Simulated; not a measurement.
# BiSbS3: the cost of one run

Program: an electronic-structure code. Level of theory: DFT PBE, scalar-relativistic, plane waves, PAW. These are calculated values, not measurements.

## Step 1: The system as given

The structure is trigonal, space group R-3m (No. 166). Conventional cell: a = 6.441 Å, b = 6.441 Å, c = 11.460 Å, α = 90.00°, β = 90.00°, γ = 120.00°. Sb (site symmetry -3m) has 6 S at 2.67 Å in its first shell of neighbours. Bi (site symmetry -3m) has 6 S at 3.22 Å in its first shell of neighbours. S (site symmetry 2/m) is surrounded by 2 Sb at 2.67 Å and 2 Bi at 3.22 Å.

Coordinates:

```xyz
5
Lattice="3.2206 1.8594 3.8198 -3.2206 1.8594 3.8198 0.0000 -3.7189 3.8198" Properties=species:S:1:pos:R:3 pbc="T T T"
Sb    0.0000    0.0000    5.7298
Bi    0.0000    0.0000    0.0000
S     0.0000    1.8594    3.8198
S    -1.6103   -0.9297    3.8198
S     1.6103   -0.9297    3.8198
```

The cell is invented: random cell by space group and Wyckoff sites (R-3m, No. 166). Its size is a rough estimate.

## Step 2: Probe: one point on a coarse mesh

input.yaml

```yaml
crystal:
  lattice:
    - [3.22063381, 1.8594338, 3.81984994]
    - [-3.22063381, 1.8594338, 3.81984994]
    - [0.0, -3.71886759, 3.81984994]
  atoms:
    - { symbol: Sb, position: [0.5, 0.5, 0.5] }
    - { symbol: Bi, position: [0.0, 0.0, 0.0] }
    - { symbol: S, position: [0.5, 0.5, 0.0] }
    - { symbol: S, position: [0.0, 0.5, 0.5] }
    - { symbol: S, position: [0.5, 0.0, 0.5] }
basis:
  ecutwfc: 420
kpoints:
  mp_grid: { grid: [3, 3, 3] }
hamiltonian:
  xc: pbe
scf:
  occupations: { method: gaussian, width: 0.1 }
  lower_state_search: "off"
output:
  forces: true
  stress: true
  eigenvalues: true
```

Run with:

```sh
> dft run input.yaml --threads 1 --pin off --max-ram 2560MiB --backend cpu --events-out ev --progress --plain --runs-dir out
```

What time and memory should one allow on 1 thread of AMD EPYC (Zen 3), shared host?

About 3.5 s, with a peak of 0.39 GiB.
